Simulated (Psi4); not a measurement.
**RbBr (SMILES [Br][Rb]) at B3LYP/def2-TZVP (core potential)**

Aim: the energy change on altering one bond length of RbBr at B3LYP/def2-TZVP (core potential), from 2 runs. 

The results are computed with Psi4 1.11.

2 further runs of the same task are left out: 1 that didn't finish, 1 set aside as unsound or not needed.

### 1 Starting point

RbBr has 2 atoms, charge 0, and is taken as a singlet. SMILES: `[Br][Rb]`. Geometry: the measured bond length.

Bond lengths: Br1–Rb2 2.945 Å.

### 2 Energy and gradient at B3LYP/def2-TZVP (core potential)

Contents of brrb.py:

```python
import psi4

psi4.set_memory('1600 MB')
psi4.set_num_threads(1)
psi4.core.set_output_file('run.log', False)

molecule = psi4.geometry("""
Br     0.000000     0.000000     0.000000
Rb     0.000000     0.000000     2.944744
symmetry c1
""")

psi4.set_options({
    'basis': 'def2-TZVP',
    'puream': True,
    'e_convergence': 1e-09,
    'd_convergence': 1e-08,
    'scf_type': 'pk',
    'dft_radial_points': 99,
    'dft_spherical_points': 590,
})

e, wfn = psi4.gradient('b3lyp', return_wfn=True)
psi4.oeprop(wfn, 'MULLIKEN_CHARGES', 'LOWDIN_CHARGES', 'DIPOLE', title='B3LYP')
print('gradient / Eh bohr^-1')
print(e.np.round(6))
print(f'energy = {wfn.energy():.10f} Eh')
```

Launch:

```
python brrb.py
```

run.log:

```text
[...]
    !!!  WARNING: ECP capability is in beta. Please check occupations closely.  !!!
[...]
  Running in c1 symmetry.
[...]
  Nuclear repulsion =   56.606218184348116
[...]
  Multiplicity = 1
[...]
  Nalpha       = 22
  Nbeta        = 22
[...]
    Number of basis functions: 81
[...]
   @RKS iter   1: -2597.90423113504039   -1.61399e+00   2.00970e-02 ADIIS/DIIS
[...]
   @RKS iter  11: -2598.37645745961481   -2.72848e-12   4.05147e-09 DIIS
[...]
    Orbital Energies [Eh]
    ---------------------
    Doubly Occupied:
       1A   -482.729891     2A    -62.378653     3A    -56.192425
       4A    -56.192356     5A    -56.192356     6A     -8.569542
       7A     -6.392024     8A     -6.391633     9A     -6.391633
      10A     -2.507832    11A     -2.507665    12A     -2.507665
      13A     -2.507317    14A     -2.507309    15A     -1.285351
      16A     -0.666042    17A     -0.654379    18A     -0.654379
      19A     -0.622781    20A     -0.208754    21A     -0.201355
      22A     -0.201355
[...]
  @RKS Final Energy: -2598.37645745961481
   => Energetics <=
    Nuclear Repulsion Energy =             56.6062181843481156
    One-Electron Energy =               -3739.3107956932517482
    Two-Electron Energy =                1160.8906612764042166
    DFT Exchange-Correlation Energy =     -76.5625412271151049
    Empirical Dispersion Energy =           0.0000000000000000
    VV10 Nonlocal Energy =                  0.0000000000000000
    Total Energy =                      -2598.3764574596148123
[...]
  -Total Gradient:
     Atom            X                  Y                   Z
    ------   -----------------  -----------------  -----------------
       1       -0.000000000008    -0.000000000001     0.010250903306
       2        0.000000000007     0.000000000001    -0.010317490494
[...]
 Multipole Moments:
 ------------------------------------------------------------------------------------
     Multipole            Electronic (a.u.)      Nuclear  (a.u.)        Total (a.u.)
 ------------------------------------------------------------------------------------
 L = 1.  Multiply by 2.5417464519 to convert [e a0] to [Debye]
 Dipole X            :          0.0000000            0.0000000            0.0000000
 Dipole Y            :          0.0000000            0.0000000            0.0000000
 Dipole Z            :         81.0935062          -76.8205798            4.2729265
 Magnitude           :                                                    4.2729265
[...]
  Mulliken Charges: (a.u.)
   Center  Symbol    Alpha    Beta     Spin     Total
       1    BR    17.86560 17.86560  0.00000 -0.73119
       2    RB     4.13440  4.13440  0.00000  0.73119
   Total alpha = 22.00000, Total beta = 22.00000, Total charge = -0.00000
  Lowdin Charges: (a.u.)
   Center  Symbol    Alpha    Beta     Spin     Total
       1    BR    17.71666 17.71666  0.00000 -0.43333
       2    RB     4.28334  4.28334  0.00000  0.43333
  Total alpha = 22.00000, Total beta = 22.00000, Total charge = -0.00000
```

Standard output:

```text
gradient / Eh bohr^-1
[[-0.       -0.        0.010251]
 [ 0.        0.       -0.010317]]
energy = -2598.3764574596 Eh
```

It took 6.6 s on 1 thread of Intel Xeon 6975P-C (Granite Rapids), shared host; peak memory 0.53 GiB.

### 3 The distorted shape at the same level

Contents of job.in:

```
memory 1.6 GB

molecule {
  0 1
  Br     0.000000     0.000000    -0.441756
  Rb     0.000000     0.000000     2.944744
  units angstrom
  symmetry c1
  no_reorient
  no_com
}

set {
  puream               true
  e_convergence        1e-09
  d_convergence        1e-08
  scf_type             pk
  dft_radial_points    99
  dft_spherical_points 590
}

result = gradient("b3lyp/def2-TZVP")
print_variables()
```

Launch:

```
psi4 -n 1 job.in job.out
```

job.out:

```text
[...]
    !!!  WARNING: ECP capability is in beta. Please check occupations closely.  !!!
[...]
  Running in c1 symmetry.
[...]
  Nuclear repulsion =   49.222153066897981
[...]
  Multiplicity = 1
[...]
  Nalpha       = 22
  Nbeta        = 22
[...]
    Number of basis functions: 81
[...]
   @RKS iter   1: -2597.89056720551434   -1.66327e+00   2.01439e-02 ADIIS/DIIS
[...]
   @RKS iter  11: -2598.37105236698835   -1.40972e-11   6.02029e-09 DIIS
[...]
    Orbital Energies [Eh]
    ---------------------
    Doubly Occupied:
       1A   -482.718663     2A    -62.367001     3A    -56.181072
       4A    -56.180634     5A    -56.180634     6A     -8.557538
       7A     -6.380626     8A     -6.379298     9A     -6.379298
      10A     -2.496215    11A     -2.495842    12A     -2.495842
      13A     -2.494764    14A     -2.494757    15A     -1.307209
      16A     -0.675354    17A     -0.675354    18A     -0.670229
      19A     -0.622615    20A     -0.196083    21A     -0.185243
      22A     -0.185243
[...]
  @RKS Final Energy: -2598.37105236698835
   => Energetics <=
    Nuclear Repulsion Energy =             49.2221530668979810
    One-Electron Energy =               -3724.8331646824553900
    Two-Electron Energy =                1153.7795854485896143
    DFT Exchange-Correlation Energy =     -76.5396262000206065
    Empirical Dispersion Energy =           0.0000000000000000
    VV10 Nonlocal Energy =                  0.0000000000000000
    Total Energy =                      -2598.3710523669878967
[...]
 Multipole Moments:
 ------------------------------------------------------------------------------------
     Multipole            Electronic (a.u.)      Nuclear  (a.u.)        Total (a.u.)
 ------------------------------------------------------------------------------------
 L = 1.  Multiply by 2.5417464519 to convert [e a0] to [Debye]
 Dipole X            :          0.0000000            0.0000000            0.0000000
 Dipole Y            :         -0.0000000            0.0000000           -0.0000000
 Dipole Z            :        -15.7535420           20.8649121            5.1113701
 Magnitude           :                                                    5.1113701
[...]
  -Total Gradient:
     Atom            X                  Y                   Z
    ------   -----------------  -----------------  -----------------
       1       -0.000000000006     0.000000000007    -0.015061132933
       2        0.000000000005    -0.000000000007     0.015045699290
[...]
```

It took 6.9 s on 1 thread of Intel Xeon 6975P-C (Granite Rapids), shared host; peak memory 0.53 GiB.

### 4 Results

At B3LYP/def2-TZVP (core potential):

| quantity | value |
| --- | --- |
| first shape: total energy | -2598.37646 Eh |
| first shape: dipole moment | 10.86 D |
| first shape: HOMO energy | -5.48 eV |
| first shape: LUMO energy | -1.68 eV |
| first shape: HOMO–LUMO gap | 3.80 eV |
| first shape: largest force on an atom | 0.531 eV/Å |
| distorted shape: total energy | -2598.37105 Eh |
| distorted shape: dipole moment | 12.99 D |
| distorted shape: HOMO energy | -5.04 eV |
| distorted shape: LUMO energy | -1.98 eV |
| distorted shape: HOMO–LUMO gap | 3.06 eV |
| distorted shape: largest force on an atom | 0.774 eV/Å |
| energy change with the Br1–Rb2 bond stretched from 2.945 to 3.386 Å | 0.147 eV |

In words: With the Br1–Rb2 bond stretched from 2.945 to 3.386 Å the energy rises by 0.15 eV (3.4 kcal/mol). The first shape isn't relaxed at this level, so the change isn't measured from a minimum. The largest force (first shape) is 0.53 eV/Å: the shape isn't a stationary point for this species at this level.
